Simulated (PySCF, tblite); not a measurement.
# C₅H₁₁B₂Br: geometry, infrared bands and NMR shifts

Wanted: the infrared bands and NMR shifts of C₅H₁₁B₂Br (`B[C@]1(BBr)C[C@H](C)C1`), by calculation.

Programs: tblite 0.8.0 and PySCF 2.14.0, with density-fitted response routines of our own. Each step states its level of theory. These are calculated values for one molecule in the gas phase, unless marked as measured. Atoms are numbered from 0 throughout.

### Step 1. The starting structure

19 atoms, charge 0, multiplicity 1; geometry from: force field or distance geometry start.

Bonds of the start (Å): B0–C1 1.61, C1–B2 1.61, B2–Br3 1.99, C1–C4 1.52, C4–C5 1.53, C5–C6 1.53, C5–C7 1.54, C7–C1 1.53, B0–H8 1.18, B0–H9 1.18, B2–H10 1.18, C4–H11 1.11, C4–H12 1.11, C5–H13 1.11, C6–H14 1.11, C6–H15 1.12, C6–H16 1.12, C7–H17 1.12, C7–H18 1.12.

### Step 2. Optimising the geometry with GFN2-xTB

What the job is given:

```
{"job": {"kind": "relax", "xc": "GFN2-xTB", "basis": "xTB"}, "charge": 0, "multiplicity": 1}
B      1.313100     1.075400     1.398700
C      0.882500     0.171400     0.137900
B      2.167500    -0.187300    -0.765000
Br     3.541900    -1.466000    -0.118600
C     -0.304400     0.728600    -0.637100
C     -1.146700    -0.488600    -0.256300
C     -2.351000    -0.142400     0.616800
C      0.047000    -1.052200     0.536400
H      1.844000     0.564500     2.322500
H      1.517400     2.224700     1.225000
H      2.483200     0.586600    -1.602400
H     -0.709600     1.687700    -0.247200
H     -0.145900     0.774600    -1.735100
H     -1.407600    -1.118100    -1.133400
H     -3.105600     0.414800     0.018700
H     -2.818400    -1.080500     1.008300
H     -2.054800     0.486200     1.491900
H      0.394900    -2.020200     0.090100
H     -0.157200    -1.149900     1.630200
```

Run with:

```
> OMP_NUM_THREADS=1 python probes_run.py task.json out
```

This one command runs all jobs of the session in turn.

What it wrote:

```text
step      E/eV     max force
  0    -622.06303    1.748
  1    -622.29004    1.396
  2    -622.46838    0.858
  3    -622.53389    0.660
  4    -622.56697    0.428
  5    -622.57780    0.211
  6    -622.58270    0.153
  7    -622.58528    0.120
  8    -622.58694    0.117
  9    -622.58821    0.092
 10    -622.58911    0.064
 11    -622.58978    0.075
 12    -622.59025    0.056
 13    -622.59058    0.037
 14    -622.59085    0.038
 15    -622.59111    0.045
 16    -622.59137    0.049
 17    -622.59163    0.042
 18    -622.59189    0.041
 19    -622.59217    0.044
 20    -622.59247    0.038
 21    -622.59280    0.051
 22    -622.59313    0.050
 23    -622.59342    0.036
 24    -622.59364    0.037
 25    -622.59380    0.032
 26    -622.59393    0.035
 27    -622.59405    0.026
 28    -622.59417    0.028
 29    -622.59427    0.022
 30    -622.59439    0.033
 31    -622.59453    0.034
 32    -622.59468    0.034
 33    -622.59483    0.034
 34    -622.59498    0.033
 35    -622.59514    0.030
 36    -622.59530    0.034
 37    -622.59542    0.029
 38    -622.59549    0.021
 39    -622.59556    0.020
 40    -622.59563    0.018
 41    -622.59569    0.017
 42    -622.59573    0.010
 43    -622.59575    0.009
```

Relaxation path: (not every step is listed)

| step | energy from step 0 (eV) | largest force (eV/Å) |
| --- | --- | --- |
| 0 | 0.0000 | 1.7479 |
| 1 | -0.2270 | 1.3957 |
| 2 | -0.4053 | 0.8582 |
| 3 | -0.4709 | 0.6603 |
| 4 | -0.5039 | 0.4282 |
| 5 | -0.5148 | 0.2105 |
| 6 | -0.5197 | 0.1527 |
| 7 | -0.5222 | 0.1203 |
| 8 | -0.5239 | 0.1174 |
| 11 | -0.5267 | 0.0746 |
| 14 | -0.5278 | 0.0377 |
| 17 | -0.5286 | 0.0422 |
| 20 | -0.5294 | 0.0377 |
| 23 | -0.5304 | 0.0356 |
| 26 | -0.5309 | 0.0350 |
| 29 | -0.5312 | 0.0225 |
| 32 | -0.5317 | 0.0342 |
| 35 | -0.5321 | 0.0301 |
| 38 | -0.5325 | 0.0213 |
| 39 | -0.5325 | 0.0199 |
| 40 | -0.5326 | 0.0177 |
| 41 | -0.5327 | 0.0171 |
| 42 | -0.5327 | 0.0103 |
| 43 | -0.5327 | 0.0094 |

Close pairs (by a distance rule), those that changed most:

| bond | before (Å) | after (Å) | change (Å) |
| --- | --- | --- | --- |
| B2–Br3 | 1.985 | 1.865 | -0.120 |
| C1–B2 | 1.611 | 1.566 | -0.045 |
| B0–C1 | 1.610 | 1.572 | -0.038 |
| C7–H17 | 1.121 | 1.090 | -0.031 |
| C1–C4 | 1.523 | 1.554 | +0.031 |
| C6–H15 | 1.119 | 1.088 | -0.031 |
| C6–H16 | 1.117 | 1.089 | -0.029 |
| C7–H18 | 1.117 | 1.089 | -0.028 |

The end geometry stands in the next job.

### Step 3. Vibrational analysis with GFN2-xTB

What the job is given:

```
{"job": {"kind": "ir", "xc": "GFN2-xTB", "basis": "xTB"}, "charge": 0, "multiplicity": 1}
B      1.413366     1.064758     1.325296
C      0.900164     0.173134     0.137135
B      2.222459    -0.087777    -0.660204
Br     3.324888    -1.524092    -0.212341
C     -0.305311     0.733557    -0.668153
C     -1.140003    -0.485115    -0.236593
C     -2.348584    -0.158839     0.622754
C      0.052665    -1.068313     0.539052
H      1.781158     0.562179     2.314642
H      1.453277     2.226794     1.203022
H      2.565197     0.609239    -1.539146
H     -0.690779     1.684285    -0.304492
H     -0.139542     0.813845    -1.741797
H     -1.444915    -1.108330    -1.080572
H     -3.096143     0.379269     0.043388
H     -2.800079    -1.073654     1.001774
H     -2.054927     0.459152     1.469708
H      0.421234    -2.021316     0.159535
H     -0.123930    -1.169526     1.608362
```

What it wrote:

```text
mode    cm-1     km/mol
  1     -26.0      0.12
  2      66.7      2.84
  3     109.3      1.96
  4     181.9      0.65
  5     199.8      1.27
  6     223.8      1.15
  7     233.5      1.97
  8     314.7      6.96
  9     334.6      0.26
 10     400.0      3.17
 11     413.2      2.81
 12     597.9     21.28
 13     678.8     62.75
 14     712.1      8.37
 15     808.6     32.35
 16     813.0     49.02
 17     829.2     11.49
 18     886.0      8.54
 19     889.4     53.48
 20     923.8     16.48
 21     956.9     40.95
 22     970.6      1.35
 23    1039.2     74.00
 24    1067.3      0.39
 25    1089.2     13.92
 26    1100.8     18.14
 27    1126.1    191.11
 28    1141.2      1.14
 29    1166.8     80.12
 30    1201.9     78.36
 31    1204.7      6.41
 32    1240.2      1.55
 33    1249.9      1.24
 34    1257.8      3.77
 35    1329.6     15.04
 36    1410.5      3.14
 37    1481.2      0.56
 38    1492.2      0.47
 39    1499.4      2.23
 40    1503.4      1.24
 41    2625.4     84.27
 42    2640.8     82.64
 43    2678.7    120.01
 44    2951.6     24.40
 45    2985.5     30.14
 46    2990.8     55.14
 47    3006.7     14.00
 48    3007.9     41.34
 49    3022.8     51.00
 50    3027.3     46.54
 51    3032.7     30.01
```

The strongest bands and the atoms that carry them (share of the mass-weighted mode):

| cm⁻¹ | km/mol | atoms |
| --- | --- | --- |
| 679 | 62.8 | H10 58 %, B2 36 % |
| 1039 | 74.0 | H10 38 %, C1 20 %, C4 11 %, B2 10 % |
| 1126 | 191.1 | C1 25 %, H11 14 %, H18 13 %, B2 11 % |
| 1167 | 80.1 | C1 21 %, H8 21 %, H9 19 % |
| 1202 | 78.4 | C1 24 %, H9 18 %, B0 18 %, H8 18 % |
| 2625 | 84.3 | H10 91 % |
| 2641 | 82.6 | H9 48 %, H8 47 % |
| 2679 | 120.0 | H8 45 %, H9 44 %, B0 11 % |

### Step 4. Shielding tensors: PBE0/pcSseg-1

Same as in step 3 but for these lines:

```diff
@@ -1,2 +1,2 @@
-{"job": {"kind": "ir", "xc": "GFN2-xTB", "basis": "xTB"}, "charge": 0, "multiplicity": 1}
+{"job": {"kind": "nmr", "xc": "PBE0", "basis": "pcSseg-1"}, "charge": 0, "multiplicity": 1}
 B      1.413366     1.064758     1.325296
```

Level: GIAO PBE0/pcSseg-1 NMR shielding, non-relativistic, gas phase.

What it wrote:

```text
coarse grid: 70784 points
cycle   1  E = -2820.0215038001  dE = -3.499e-01  |g| = 7.758e-01  |ddm| = 3.970e+00
cycle   2  E = -2820.0099257292  dE =  1.158e-02  |g| = 5.713e-01  |ddm| = 8.042e-01
cycle   3  E = -2820.0601249306  dE = -5.020e-02  |g| = 1.969e-01  |ddm| = 6.693e-01
cycle   4  E = -2820.0696855341  dE = -9.561e-03  |g| = 3.742e-02  |ddm| = 2.326e-01
cycle   5  E = -2820.0699575349  dE = -2.720e-04  |g| = 9.577e-03  |ddm| = 3.943e-02
cycle   6  E = -2820.0699800410  dE = -2.251e-05  |g| = 1.876e-03  |ddm| = 1.090e-02
cycle   7  E = -2820.0699806291  dE = -5.882e-07  |g| = 7.736e-04  |ddm| = 2.779e-03
final grid: 150624 points
cycle   8  E = -2820.0700531578  dE = -1.302e-08  |g| = 1.154e-03  |ddm| = 3.856e-03
cycle   9  E = -2820.0700528174  dE =  3.404e-07  |g| = 1.651e-03  |ddm| = 2.997e-03
cycle  10  E = -2820.0700534794  dE = -6.620e-07  |g| = 7.140e-05  |ddm| = 1.758e-03
cycle  11  E = -2820.0700534806  dE = -1.196e-09  |g| = 1.268e-05  |ddm| = 7.898e-05
cycle  12  E = -2820.0700534807  dE = -3.683e-11  |g| = 5.177e-06  |ddm| = 1.986e-05
converged SCF energy = -2820.0700534807

GIAO shielding tensors (ppm)
atom      isotropic    diamagn.    paramagn.     s11        s22        s33       span
  0 B       11.707     192.139    -180.432    -58.872    -22.480    116.472    175.344
  1 C      109.548     258.842    -149.293     30.536    123.514    174.595    144.059
  2 B       19.379     189.339    -169.960    -46.922      2.982    102.077    149.000
  3 Br    1963.162    3124.086   -1160.925   1264.781   1796.288   2828.417   1563.636
  4 C      138.694     247.981    -109.287    102.635    139.716    173.732     71.097
  5 C      161.573     251.460     -89.887    156.469    162.487    165.762      9.293
  6 C      163.353     246.286     -82.933    149.537    156.416    184.107     34.570
  7 C      134.186     248.965    -114.779     98.790    128.107    175.661     76.872
  8 H       24.109      30.008      -5.899     15.138     27.896     29.292     14.155
  9 H       24.027      29.784      -5.757     16.342     27.293     28.446     12.104
 10 H       23.986      28.379      -4.393     20.772     23.843     27.343      6.571
 11 H       29.216      32.403      -3.188     25.481     28.364     33.802      8.321
 12 H       28.186      31.917      -3.731     25.459     26.613     32.485      7.026
 13 H       29.729      32.413      -2.684     25.531     29.106     34.550      9.019
 14 H       30.646      28.914       1.732     26.146     27.854     37.938     11.793
 15 H       30.630      28.865       1.765     26.151     27.987     37.753     11.602
 16 H       31.049      30.525       0.524     27.839     30.270     35.036      7.197
 17 H       28.210      32.323      -4.113     24.313     28.123     32.194      7.881
 18 H       29.067      32.734      -3.667     25.030     29.641     32.531      7.501
```

Wall time 100 s (1 thread of Arm Neoverse N1, shared host); peak memory 1.1 GiB.

Shifts follow as δ = σ(reference) − σ, with reference shieldings (ppm) from runs at the same level and on the same kind of geometry: ¹H TMS 31.72, ¹³C TMS 186.9, ¹¹B BF3·OEt2 100.1, ⁷⁹Br HBr 2622. The references are single molecules in the gas phase. Atoms listed in one row are averaged.

| atoms | environment | σ (ppm) | δ (ppm) | δ scaled to CDCl3 |
| --- | --- | --- | --- | --- |
| C1 | fully substituted sp3 carbon bonded to 2 B | 109.5 | 77.4 | 73.6 |
| C4, C7 | sp3 CH2 in a ring | 136.4 | 50.5 | 47.4 |
| C5 | sp3 CH in a ring | 161.6 | 25.4 | 22.8 |
| C6 | methyl carbon | 163.4 | 23.6 | 21.1 |
| H10 | hydrogen on a boron bonded to C, Br | 23.99 | 7.73 | – |
| H8, H9 | hydrogen on a boron bonded to C | 24.07 | 7.65 | – |
| H12, H17 | hydrogen on an sp3 CH2 in a ring | 28.20 | 3.52 | 3.42 |
| H11, H18 | hydrogen on an sp3 CH2 in a ring | 29.14 | 2.58 | 2.53 |
| H13 | hydrogen on an sp3 CH in a ring | 29.73 | 1.99 | 1.98 |
| H14, H15, H16 | hydrogen on a methyl carbon | 30.77 | 0.94 | 0.99 |
| B0 | boron bonded to C, 2 H | 11.7 | 88.4 | – |
| B2 | boron bonded to C, Br, H | 19.4 | 80.7 | – |
| Br3 | bromine bonded to B | 1963 | 659 | – |

The scaled column applies a straight-line fit of computed shieldings to shifts measured in CDCl3, with any fitted terms for Cl, Br or S neighbours (root-mean-square error 0.16 ppm for H, 1.9 ppm for C).

The run also stored atomic charges by several schemes (e):

| atoms | Mulliken | IAO | Hirshfeld | ESP fit |
| --- | --- | --- | --- | --- |
| B0 | 0.19 | 0.06 | 0.14 | 0.20 |
| C1 | -0.75 | -0.23 | -0.12 | 0.45 |
| B2 | 0.34 | 0.03 | 0.13 | 0.03 |
| Br3 | -0.20 | 0.02 | -0.02 | -0.09 |
| C4, C7 | -0.01 | -0.25 | -0.07 | -0.68 |
| C5 | -0.38 | -0.10 | -0.02 | 0.81 |
| C6 | -0.20 | -0.42 | -0.12 | -0.80 |

Mayer bond orders: B0–C1 0.92, C1–B2 0.95, B2–Br3 1.18, C1–C4 0.98, C4–C5 1.00, C5–C6 1.03, C5–C7 1.00, C7–C1 0.99.

Ring of atoms C1, C4, C5, C7: NICS(0) -7.2, NICS(1) -1.5, NICS(1)zz 4.5 ppm (means of both faces).

Orbitals, density, ELF and potential are computed afterwards from the orbital file.

Frontier orbitals at PBE0/pcSseg-1, with the share of their density that lies nearest to each atom:

| orbital | energy (eV) | lies on |
| --- | --- | --- |
| HOMO | -7.86 | Br3 43 %; C1 17 %; B2 8 % |
| LUMO | -2.34 | B0, B2 about 27 % each; Br3 9 %; H8, H9, H10 about 7 % each |

ELF in a plane through or near 6 of the atoms.

Ten even steps from ' ' (0.00) to '@' (1.00):
```
                                                        
                                                        
                                                        
                ::==++--..                              
              ..==####**--                              
              ..==##%%**--        ..++++::              
              ..--++::....        %%@@@@%%..            
                ::..**  ::..    ..@@@@@@@@--            
                ..--**##**::      **@@@@##::            
      ..::::..  ..--++****--::..  ::****##**==..        
    ::++******==::..::**%%++--**==::==%%@@@@@@==        
  ..==**%%##**##==....==**--%%****::::##@@@@@@++        
  ::++%%##::**::**--  ::%%%%##++==..  ..##@@##..        
  ::++%%##--**::##++  ==@@@@@@++                        
  ..==##%%**==**%%++  ::@@@@@@==                        
    ..==**######**==    --**==                          
      ..--======--..                                    
                                                        
                                                        
                                                        
```
The map spans 11.6 Å across and 10.0 Å up, centred on the molecule. Atoms in the plane (x, y in Å): B0 (-1.4, 1.4), Br3 (-3.2, -1.6), C7 (0.1, -0.8), H15 (2.9, -0.4), H16 (2.1, 1.1), H17 (-0.3, -1.8).

log10 of the density (e/Å³) in the same plane.

Ten even steps from ' ' (-4.0) to '@' (1.9):
```
                                                        
                  ......                                
              ....::::::....                            
            ..::----------::....                        
          ..::--====++==----::............              
          ..::==++++**++==----::::--------::..          
          ::--==++******++==--::--========--::..        
        ..::--==++**%%**++====--==++****++==--::..      
    ....::----==++++******++======++******++==--::..    
  ..::----========++********++++++++********==--::..    
  ::--====++++++++++++****####****++****##**++==::..    
..::--==++******++++++****%%@@##**++++******++--::..    
..--==++**##@@##**++==++**####**++++==========--..      
..--==++**%%@@##**++==++******++====------::::..        
..::==++****##****++====++++++==----::::......          
  ::--====++++++====------------::....                  
  ..::----======----::::::::::....                      
      ..::::::::::....                                  
          ......                                        
                                                        
```
The map spans 11.6 Å across and 10.0 Å up, centred on the molecule. Atoms in the plane (x, y in Å): B0 (-1.4, 1.4), Br3 (-3.2, -1.6), C7 (0.1, -0.8), H15 (2.9, -0.4), H16 (2.1, 1.1), H17 (-0.3, -1.8).

On the surface of density 0.002 e/bohr³ the electrostatic potential runs from -0.46 V near Br3 to 1.34 V near B0.

### Step 5. Outcome

| quantity | value |
| --- | --- |
| strongest single infrared mode (GFN2-xTB) | 1126 cm⁻¹, 191 km/mol |
| zero-point energy (GFN2-xTB) | 94.5 kcal/mol |
| ¹³C shifts against TMS (PBE0/pcSseg-1, means over atoms taken as alike) | 77.4, 50.5, 25.4, 23.6 ppm |
| ¹H shifts against TMS (PBE0/pcSseg-1, means over atoms taken as alike) | 7.73, 7.65, 3.52, 2.58, 1.99, 0.94 ppm |
| ¹¹B shifts against BF3·OEt2 (PBE0/pcSseg-1) | 88.4, 80.7 ppm |
| ⁷⁹Br shifts against HBr (PBE0/pcSseg-1) | 659 ppm |
| surface potential, least and greatest | -0.46 V and 1.34 V |

What this shows: The optimisation took 43 steps and gained 0.533 eV; among the close pairs (by a distance rule), B2–Br3 changed most, from 1.985 to 1.865 Å. The lowest mode is imaginary (26i cm⁻¹), so the xTB geometry is not a minimum. The strongest single mode, at 1126 cm⁻¹, has its largest shares on C1, H11, H18 and B2 (the list is cut at 4 atoms). Unscaled tight-binding wavenumbers are off by several per cent, some by more. Its intensities can rank the bands wrongly. At PBE0/pcSseg-1: The widest tensor belongs to Br3: span 1564 ppm, with a paramagnetic part of -1161 ppm. By nearest atom (PBE0/pcSseg-1), the HOMO sits on Br3 43 %; C1 17 % and the LUMO on B0, B2 about 27 % each; Br3 9 %. Spin-orbit coupling is left out, which matters for shieldings and couplings at and beside the heavy atoms.
